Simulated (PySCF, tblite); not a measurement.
# C₈H₇S₂+: vibronic structure

What do calculations give for the vibronic structure of C₈H₇S₂+ (`C#Cc1ccc[s+]c1SC`)?

Computed with tblite 0.8.0 and PySCF 2.14.0 and routines of our own; the level stands in each step. Atoms count from 0.

### Step 1. The system as given

17 atoms, charge 1, multiplicity 1; geometry from: force field or distance geometry start.

### Step 2. Relaxing the molecule with GFN2-xTB

What the job is given:

```
{"job": {"kind": "relax", "xc": "GFN2-xTB", "basis": "xTB"}, "charge": 1, "multiplicity": 1}
C      0.591000     2.899300    -0.752500
C      0.050500     1.855600    -0.467700
C     -0.561600     0.591900    -0.079200
C     -1.790400     0.287300    -0.635800
C     -2.510000    -0.852500    -0.375500
C     -2.134400    -1.873600     0.455300
S     -0.611500    -1.672500     1.249400
C      0.124500    -0.193400     0.812000
S      1.694600     0.204000     1.511800
C      2.946000    -0.469600     0.373400
H      1.028500     3.829500    -1.003700
H     -2.226900     1.009300    -1.325600
H     -3.474800    -0.963900    -0.882800
H     -2.725300    -2.755800     0.622400
H      3.656000    -1.045100     1.016300
H      3.458400     0.336300    -0.159900
H      2.478500    -1.174800    -0.367800
```

Run with:

```
$ OMP_NUM_THREADS=1 python excited_run.py task.json out
```

The driver reads the jobs from task.json and runs them one after another.

What it wrote:

```text
step      E/eV     max force
  0    -724.51285    2.797
  1    -724.70457    0.853
  2    -724.75021    0.854
  3    -724.75957    2.455
  4    -724.79789    0.441
  5    -724.81664    0.598
  6    -724.83646    0.506
  7    -724.84343    0.204
  8    -724.85192    0.280
  9    -724.85808    0.396
 10    -724.86255    0.252
 11    -724.86540    0.168
 12    -724.86920    0.301
 13    -724.87441    0.415
 14    -724.88007    0.349
 15    -724.88466    0.182
 16    -724.88803    0.123
 17    -724.89097    0.266
 18    -724.89449    0.306
 19    -724.89834    0.230
 20    -724.90260    0.159
 21    -724.90827    0.282
 22    -724.91639    0.452
 23    -724.92634    0.488
 24    -724.93702    0.339
 25    -724.94948    0.315
 26    -724.96693    0.606
 27    -724.99210    0.903
 28    -725.02123    0.861
 29    -725.04479    0.410
 30    -725.05711    0.259
 31    -725.06263    0.509
 32    -725.07106    0.961
 33    -725.08762    0.499
 34    -725.10100    0.198
 35    -725.10934    0.246
 36    -725.11690    0.287
 37    -725.12692    0.309
 38    -725.13748    0.283
 39    -725.14528    0.260
 40    -725.15097    0.304
 41    -725.15596    0.197
 42    -725.16289    0.121
 43    -725.16730    0.128
 44    -725.17273    0.131
 45    -725.17608    0.133
 46    -725.17926    0.130
 47    -725.18230    0.102
 48    -725.18530    0.104
 49    -725.18731    0.083
 50    -725.18850    0.079
 51    -725.18961    0.094
 52    -725.19123    0.091
 53    -725.19302    0.078
 54    -725.19456    0.076
 55    -725.19587    0.074
 56    -725.19731    0.083
 57    -725.19900    0.097
 58    -725.20056    0.113
 59    -725.20171    0.112
 60    -725.20263    0.100
 61    -725.20367    0.085
 62    -725.20496    0.088
 63    -725.20619    0.078
 64    -725.20721    0.081
 65    -725.20829    0.098
 66    -725.20979    0.106
 67    -725.21198    0.158
 68    -725.21433    0.110
 69    -725.21621    0.083
 70    -725.21686    0.061
 71    -725.21744    0.052
 72    -725.21801    0.060
 73    -725.21851    0.047
 74    -725.21892    0.050
 75    -725.21949    0.067
 76    -725.22037    0.085
 77    -725.22155    0.081
 78    -725.22287    0.123
 79    -725.22427    0.136
 80    -725.22591    0.113
 81    -725.22797    0.117
 82    -725.23058    0.127
 83    -725.23364    0.143
 84    -725.23628    0.160
 85    -725.22962    0.521
 86    -725.23990    0.111
 87    -725.24122    0.111
 88    -725.24375    0.115
 89    -725.24458    0.078
 90    -725.24585    0.048
 91    -725.24654    0.054
 92    -725.24739    0.068
 93    -725.24807    0.086
 94    -725.24869    0.046
 95    -725.24900    0.037
 96    -725.24916    0.036
 97    -725.24924    0.023
 98    -725.24931    0.019
 99    -725.24940    0.023
100    -725.24949    0.027
101    -725.24958    0.019
102    -725.24966    0.024
103    -725.24977    0.039
104    -725.24993    0.045
105    -725.25011    0.035
106    -725.25028    0.027
107    -725.25042    0.028
108    -725.25053    0.042
109    -725.25060    0.032
110    -725.25066    0.033
111    -725.25071    0.020
112    -725.25079    0.031
113    -725.25088    0.050
114    -725.25111    0.073
115    -725.25137    0.069
116    -725.25165    0.048
117    -725.25186    0.052
118    -725.25205    0.074
119    -725.25231    0.090
120    -725.25263    0.070
121    -725.25290    0.032
122    -725.25303    0.019
123    -725.25308    0.017
124    -725.25311    0.017
125    -725.25314    0.013
126    -725.25318    0.017
127    -725.25324    0.025
128    -725.25331    0.022
129    -725.25339    0.027
130    -725.25351    0.027
131    -725.25367    0.035
132    -725.25386    0.054
133    -725.25408    0.046
134    -725.25430    0.040
135    -725.25457    0.036
136    -725.25480    0.042
137    -725.25506    0.054
138    -725.25521    0.032
139    -725.25536    0.028
140    -725.25545    0.034
141    -725.25553    0.030
142    -725.25558    0.018
143    -725.25562    0.013
144    -725.25566    0.021
145    -725.25572    0.022
146    -725.25578    0.033
147    -725.25585    0.017
148    -725.25586    0.024
149    -725.25591    0.018
150    -725.25593    0.012
151    -725.25597    0.014
152    -725.25598    0.009
```

The steps of the relaxation: (not every step is listed)

| step | energy from step 0 (eV) | largest force (eV/Å) |
| --- | --- | --- |
| 0 | 0.0000 | 2.7969 |
| 1 | -0.1917 | 0.8528 |
| 2 | -0.2374 | 0.8539 |
| 3 | -0.2467 | 2.4545 |
| 4 | -0.2850 | 0.4412 |
| 5 | -0.3038 | 0.5980 |
| 6 | -0.3236 | 0.5057 |
| 7 | -0.3306 | 0.2037 |
| 8 | -0.3391 | 0.2801 |
| 21 | -0.3954 | 0.2819 |
| 34 | -0.5882 | 0.1984 |
| 47 | -0.6695 | 0.1017 |
| 60 | -0.6898 | 0.0997 |
| 73 | -0.7057 | 0.0474 |
| 86 | -0.7271 | 0.1111 |
| 99 | -0.7366 | 0.0228 |
| 112 | -0.7379 | 0.0308 |
| 125 | -0.7403 | 0.0133 |
| 138 | -0.7424 | 0.0315 |
| 147 | -0.7430 | 0.0174 |
| 148 | -0.7430 | 0.0245 |
| 149 | -0.7431 | 0.0179 |
| 150 | -0.7431 | 0.0116 |
| 151 | -0.7431 | 0.0142 |
| 152 | -0.7431 | 0.0090 |

Close pairs (by a distance rule), those that changed most:

| bond | before (Å) | after (Å) | change (Å) |
| --- | --- | --- | --- |
| C9–H16 | 1.125 | 1.084 | -0.040 |
| C1–C2 | 1.457 | 1.418 | -0.039 |
| C2–C7 | 1.372 | 1.410 | +0.038 |
| C7–S8 | 1.764 | 1.727 | -0.037 |
| C9–H14 | 1.117 | 1.088 | -0.029 |
| C5–S6 | 1.729 | 1.700 | -0.029 |
| S6–C7 | 1.709 | 1.737 | +0.028 |
| C3–C4 | 1.373 | 1.396 | +0.023 |

The next job starts from the end point, and lists it.

### Step 3. Vibrational analysis with GFN2-xTB

What the job is given:

```
{"job": {"kind": "ir", "xc": "GFN2-xTB", "basis": "xTB"}, "charge": 1, "multiplicity": 1}
C      0.948152     2.232483    -1.173849
C      0.425580     1.264204    -0.690078
C     -0.370181     0.195553    -0.204865
C     -1.712885     0.252083    -0.570644
C     -2.685435    -0.680928    -0.205668
C     -2.402700    -1.765995     0.568341
S     -0.856110    -2.126034     1.175846
C      0.156382    -0.841687     0.591234
S      1.767498    -1.107579     1.155012
C      2.857398     0.191904     0.526572
H      1.460039     3.059878    -1.571730
H     -2.011639     1.090547    -1.183159
H     -3.698658    -0.533299    -0.549230
H     -3.155387    -2.485258     0.852920
H      3.839367    -0.078593     0.909633
H      2.562427     1.159511     0.917461
H      2.869155     0.185241    -0.557707
```

What it wrote:

```text
mode    cm-1     km/mol
  1      19.3      2.47
  2      62.8      0.55
  3     145.3      0.45
  4     146.3      1.35
  5     202.2      0.93
  6     221.0      0.02
  7     253.8      1.07
  8     260.8      1.18
  9     335.5      0.93
 10     373.6      0.05
 11     407.9      0.22
 12     455.8      1.69
 13     463.9      0.29
 14     575.7      1.32
 15     602.2      6.77
 16     688.8      6.39
 17     693.4     30.67
 18     706.6     20.89
 19     731.8      5.51
 20     757.4     44.53
 21     815.9     18.23
 22     880.5      5.48
 23     881.9     25.86
 24     917.7      0.01
 25     930.5      1.37
 26     950.9     16.09
 27    1014.8     21.53
 28    1120.3      1.89
 29    1176.8     11.74
 30    1214.2      3.21
 31    1298.1     28.86
 32    1315.8      2.48
 33    1349.8    143.71
 34    1408.2     13.96
 35    1416.4     18.15
 36    1477.2     20.94
 37    1519.9     18.65
 38    2234.1     51.98
 39    3036.9     10.54
 40    3057.3      0.71
 41    3070.0      0.22
 42    3087.4      4.05
 43    3094.9     15.78
 44    3100.2     15.25
 45    3375.7     60.35
```

Which atoms move in the most intense modes:

| cm⁻¹ | km/mol | atoms |
| --- | --- | --- |
| 693 | 30.7 | H10 79 %, C0 11 % |
| 757 | 44.5 | H13 48 %, H12 19 %, H11 10 %, C5 10 % |
| 882 | 25.9 | C7 70 % |
| 1015 | 21.5 | C7 36 %, C3 23 %, C2 11 % |
| 1298 | 28.9 | C5 24 %, H12 21 %, C2 18 %, H13 15 % |
| 1350 | 143.7 | C2 47 %, C7 22 %, C4 12 %, H11 10 % |
| 2234 | 52.0 | C1 59 %, C0 32 % |
| 3376 | 60.4 | H10 86 %, C0 13 % |

### Step 4. Vibronic structure: TDA PBE0/def2-SV(P)

The job, as its differences from that of step 3:

```diff
@@ -1,2 +1,2 @@
-{"job": {"kind": "ir", "xc": "GFN2-xTB", "basis": "xTB"}, "charge": 1, "multiplicity": 1}
+{"job": {"kind": "vib", "xc": "PBE0", "basis": "def2-SV(P)", "tda": true}, "charge": 1, "multiplicity": 1}
 C      0.948152     2.232483    -1.173849
```

With the program's defaults for keys left out, this is: TDA PBE0/def2-SV(P) vertical-gradient vibronic structure (displaced harmonic oscillators, Condon), gas phase.

What it wrote:

```text
final grid: 71376 points
cycle   1  E = -1103.8964772174  dE =  2.012e+00  |g| = 4.550e-01  |ddm| = 5.072e+00
cycle   2  E = -1103.7721416359  dE =  1.243e-01  |g| = 8.056e-01  |ddm| = 1.591e+00
cycle   3  E = -1103.9527422682  dE = -1.806e-01  |g| = 1.405e-01  |ddm| = 1.060e+00
cycle   4  E = -1103.9562010183  dE = -3.459e-03  |g| = 8.326e-02  |ddm| = 2.141e-01
cycle   5  E = -1103.9579737730  dE = -1.773e-03  |g| = 2.344e-02  |ddm| = 1.094e-01
cycle   6  E = -1103.9581152038  dE = -1.414e-04  |g| = 6.407e-03  |ddm| = 3.132e-02
cycle   7  E = -1103.9581255006  dE = -1.030e-05  |g| = 2.102e-03  |ddm| = 9.228e-03
cycle   8  E = -1103.9581268211  dE = -1.321e-06  |g| = 6.754e-04  |ddm| = 3.660e-03
cycle   9  E = -1103.9581269573  dE = -1.362e-07  |g| = 2.135e-04  |ddm| = 1.015e-03
cycle  10  E = -1103.9581269694  dE = -1.207e-08  |g| = 7.939e-05  |ddm| = 3.238e-04
cycle  11  E = -1103.9581269710  dE = -1.566e-09  |g| = 3.090e-05  |ddm| = 1.180e-04
cycle  12  E = -1103.9581269712  dE = -2.083e-10  |g| = 2.035e-05  |ddm| = 5.680e-05
converged SCF energy = -1103.9581269712

Singlet excitations (eV, f): 3.255 (0.1596)  3.900 (0.0001)  4.278 (0.0108)  4.455 (0.1784)  4.802 (0.0001)  5.430 (0.0049)

State S1  3.2547 eV  f = 0.15958  H->L 0.91
  relaxed dipole 2.141 D, largest gradient of the excitation energy 0.0504 Eh/bohr
  mode    cm-1        S   lambda/meV  Raman
   33   1349.8    0.6827     114.3   1.000
   36   1477.2    0.1343      24.6   0.236
   14    575.7    0.3056      21.8   0.081
    8    260.8    0.6664      21.5   0.036
   31   1298.1    0.1140      18.3   0.154
   12    455.8    0.2877      16.3   0.048
   11    407.9    0.2507      12.7   0.034
   27   1014.8    0.0628       7.9   0.052
    5    202.2    0.2923       7.3   0.010
   19    731.8    0.0743       6.7   0.032
   38   2234.1    0.0218       6.0   0.087
   28   1120.3    0.0429       6.0   0.043
  reorganisation energy 0.2954 eV, total S 3.391, 0-0 2.9593 eV
  absorption maximum 3.179 eV, width 0.468 eV

State S3  4.2783 eV  f = 0.01085  H-1->L 0.82, H-2->L 0.09
  relaxed dipole 5.257 D, largest gradient of the excitation energy 0.0463 Eh/bohr
  mode    cm-1        S   lambda/meV  Raman
   33   1349.8    0.5748      96.2   1.000
   37   1519.9    0.1538      29.0   0.339
   21    815.9    0.2729      27.6   0.173
   14    575.7    0.3825      27.3   0.121
   12    455.8    0.3630      20.5   0.072
   38   2234.1    0.0739      20.5   0.352
    5    202.2    0.6539      16.4   0.026
   36   1477.2    0.0474       8.7   0.099
   30   1214.2    0.0538       8.1   0.076
   11    407.9    0.0908       4.6   0.014
   29   1176.8    0.0227       3.3   0.030
   17    693.4    0.0240       2.1   0.011
  reorganisation energy 0.2738 eV, total S 2.937, 0-0 4.0045 eV
  absorption maximum 4.192 eV, width 0.458 eV

State S4  4.4547 eV  f = 0.17845  H->L+1 0.89
  relaxed dipole 1.720 D, largest gradient of the excitation energy 0.0402 Eh/bohr
  mode    cm-1        S   lambda/meV  Raman
   37   1519.9    0.1726      32.5   0.964
   38   2234.1    0.0828      22.9   1.000
   23    881.9    0.2091      22.9   0.393
   36   1477.2    0.1167      21.4   0.616
   31   1298.1    0.0830      13.4   0.338
   19    731.8    0.1461      13.3   0.189
   14    575.7    0.1491      10.6   0.120
    5    202.2    0.4244      10.6   0.042
   28   1120.3    0.0516       7.2   0.157
   26    950.9    0.0502       5.9   0.110
   33   1349.8    0.0322       5.4   0.142
    3    145.3    0.2876       5.2   0.015
  reorganisation energy 0.2008 eV, total S 2.400, 0-0 4.2540 eV
  absorption maximum 4.276 eV, width 0.334 eV

State T1  2.0561 eV  f = 0.00000  H->L 0.97
  relaxed dipole 2.981 D, largest gradient of the excitation energy 0.0322 Eh/bohr
  mode    cm-1        S   lambda/meV  Raman
   23    881.9    0.2618      28.6   0.654
   33   1349.8    0.1710      28.6   1.000
   12    455.8    0.4853      27.4   0.324
    9    335.5    0.5500      22.9   0.199
   14    575.7    0.2310      16.5   0.246
   21    815.9    0.1024      10.4   0.219
   36   1477.2    0.0393       7.2   0.275
   37   1519.9    0.0381       7.2   0.283
   19    731.8    0.0612       5.6   0.105
   38   2234.1    0.0130       3.6   0.208
   31   1298.1    0.0188       3.0   0.102
   28   1120.3    0.0170       2.4   0.069
  reorganisation energy 0.1734 eV, total S 2.160, 0-0 1.8827 eV
  absorption maximum 1.989 eV, width 0.310 eV
```

Run time: 43 s. Hardware: 1 thread of Arm Neoverse V1, shared host; peak memory 0.96 GiB.

### Step 5. Vibronic structure: TDA B3LYP/def2-SV(P)

The job, as its differences from that of step 4:

```diff
@@ -1,2 +1,2 @@
-{"job": {"kind": "vib", "xc": "PBE0", "basis": "def2-SV(P)", "tda": true}, "charge": 1, "multiplicity": 1}
+{"job": {"kind": "vib", "xc": "B3LYP", "basis": "def2-SV(P)", "tda": true, "grid": 3, "nbright": 1}, "charge": 1, "multiplicity": 1}
 C      0.948152     2.232483    -1.173849
```

Level: TDA B3LYP/def2-SV(P) vertical-gradient vibronic structure (displaced harmonic oscillators, Condon), gas phase.

What it wrote:

```text
coarse grid: 16280 points
cycle   1  E = -1104.4369678387  dE =  1.923e+00  |g| = 4.706e-01  |ddm| = 5.214e+00
cycle   2  E = -1104.2733181497  dE =  1.636e-01  |g| = 8.834e-01  |ddm| = 1.715e+00
cycle   3  E = -1104.4943990248  dE = -2.211e-01  |g| = 1.667e-01  |ddm| = 1.172e+00
cycle   4  E = -1104.4997345100  dE = -5.335e-03  |g| = 9.165e-02  |ddm| = 2.494e-01
cycle   5  E = -1104.5018524097  dE = -2.118e-03  |g| = 3.053e-02  |ddm| = 1.309e-01
cycle   6  E = -1104.5020966415  dE = -2.442e-04  |g| = 8.950e-03  |ddm| = 4.095e-02
cycle   7  E = -1104.5021172821  dE = -2.064e-05  |g| = 2.755e-03  |ddm| = 1.279e-02
cycle   8  E = -1104.5021194839  dE = -2.202e-06  |g| = 9.381e-04  |ddm| = 4.706e-03
final grid: 219360 points
cycle   9  E = -1104.6385994930  dE = -3.370e-05  |g| = 5.818e-03  |ddm| = 4.616e-02
cycle  10  E = -1104.6385828526  dE =  1.664e-05  |g| = 9.335e-03  |ddm| = 1.744e-02
cycle  11  E = -1104.6386082103  dE = -2.536e-05  |g| = 1.845e-03  |ddm| = 1.340e-02
cycle  12  E = -1104.6386092868  dE = -1.077e-06  |g| = 4.423e-04  |ddm| = 2.796e-03
cycle  13  E = -1104.6386093391  dE = -5.227e-08  |g| = 1.036e-04  |ddm| = 6.503e-04
cycle  14  E = -1104.6386093412  dE = -2.153e-09  |g| = 5.563e-05  |ddm| = 1.685e-04
cycle  15  E = -1104.6386093420  dE = -7.819e-10  |g| = 1.935e-05  |ddm| = 7.812e-05
converged SCF energy = -1104.6386093420

Singlet excitations (eV, f): 3.169 (0.1487)  3.721 (0.0001)  4.118 (0.0147)  4.380 (0.1664)  4.678 (0.0001)  5.292 (0.0029)

State S1  3.1688 eV  f = 0.14874  H->L 0.90
  relaxed dipole 2.044 D, largest gradient of the excitation energy 0.0493 Eh/bohr
  mode    cm-1        S   lambda/meV  Raman
   33   1349.8    0.6705     112.2   1.000
   36   1477.2    0.1267      23.2   0.226
    8    260.8    0.6522      21.1   0.036
   14    575.7    0.2921      20.8   0.079
   31   1298.1    0.1088      17.5   0.150
   12    455.8    0.2861      16.2   0.049
   11    407.9    0.2434      12.3   0.033
   27   1014.8    0.0605       7.6   0.051
    5    202.2    0.2794       7.0   0.009
   38   2234.1    0.0228       6.3   0.093
   19    731.8    0.0667       6.1   0.029
   28   1120.3    0.0398       5.5   0.041
  reorganisation energy 0.2862 eV, total S 3.325, 0-0 2.8826 eV
  absorption maximum 3.101 eV, width 0.458 eV

State S4  4.3803 eV  f = 0.16641  H->L+1 0.85
  relaxed dipole 1.717 D, largest gradient of the excitation energy 0.0371 Eh/bohr
  mode    cm-1        S   lambda/meV  Raman
   37   1519.9    0.1532      28.9   0.983
   38   2234.1    0.0721      20.0   1.000
   23    881.9    0.1808      19.8   0.391
   36   1477.2    0.0769      14.1   0.466
   14    575.7    0.1670      11.9   0.154
   31   1298.1    0.0717      11.5   0.336
   19    731.8    0.1271      11.5   0.189
    5    202.2    0.3207       8.0   0.036
   28   1120.3    0.0527       7.3   0.184
   26    950.9    0.0403       4.7   0.101
   34   1408.2    0.0265       4.6   0.146
    3    145.3    0.2209       4.0   0.013
  reorganisation energy 0.1725 eV, total S 2.071, 0-0 4.2078 eV
  absorption maximum 4.226 eV, width 0.254 eV

State T1  2.0250 eV  f = 0.00000  H->L 0.98
  relaxed dipole 2.851 D, largest gradient of the excitation energy 0.0321 Eh/bohr
  mode    cm-1        S   lambda/meV  Raman
   33   1349.8    0.2040      34.1   1.000
   12    455.8    0.4696      26.5   0.262
   23    881.9    0.2259      24.7   0.473
    9    335.5    0.4546      18.9   0.138
   14    575.7    0.2367      16.9   0.211
   21    815.9    0.0928       9.4   0.166
   36   1477.2    0.0436       8.0   0.256
   37   1519.9    0.0418       7.9   0.259
   19    731.8    0.0613       5.6   0.088
   38   2234.1    0.0136       3.8   0.183
   31   1298.1    0.0227       3.7   0.103
   11    407.9    0.0522       2.6   0.023
  reorganisation energy 0.1731 eV, total S 2.070, 0-0 1.8518 eV
  absorption maximum 1.958 eV, width 0.314 eV
```

It took 98 s on 1 thread of Arm Neoverse V1, shared host; peak memory 1 GiB.

### Step 6. Outcome

| quantity | value |
| --- | --- |
| strongest single infrared mode (GFN2-xTB) | 1350 cm⁻¹, 144 km/mol |
| zero-point energy (GFN2-xTB) | 74.1 kcal/mol |
| S1: vertical, reorganisation, 0-0, total S (step 4, TDA PBE0/def2-SV(P), modes from GFN2-xTB) | 3.25, 0.30, 2.96 eV; 3.4 |
| S3: vertical, reorganisation, 0-0, total S (step 4, TDA PBE0/def2-SV(P), modes from GFN2-xTB) | 4.28, 0.27, 4.00 eV; 2.9 |
| S4: vertical, reorganisation, 0-0, total S (step 4, TDA PBE0/def2-SV(P), modes from GFN2-xTB) | 4.45, 0.20, 4.25 eV; 2.4 |
| S1: vertical, reorganisation, 0-0, total S (step 5, TDA B3LYP/def2-SV(P), modes from GFN2-xTB) | 3.17, 0.29, 2.88 eV; 3.3 |
| S4: vertical, reorganisation, 0-0, total S (step 5, TDA B3LYP/def2-SV(P), modes from GFN2-xTB) | 4.38, 0.17, 4.21 eV; 2.1 |
| T1: vertical, reorganisation, 0-0, total S (step 5, TDA B3LYP/def2-SV(P), modes from GFN2-xTB) | 2.02, 0.17, 1.85 eV; 2.1 |

All 45 modes are real, so the xTB geometry is a minimum. The strongest single mode, at 1350 cm⁻¹, is carried by C2, C7, C4, H11. GFN2-xTB is a fitted tight-binding method: band positions and strengths are rough. Its intensities can rank the bands wrongly. The vibronic model keeps the ground-state modes (from xTB) and shifts them along the gradient alone, so it can miss much of the relaxation that a full optimisation finds.
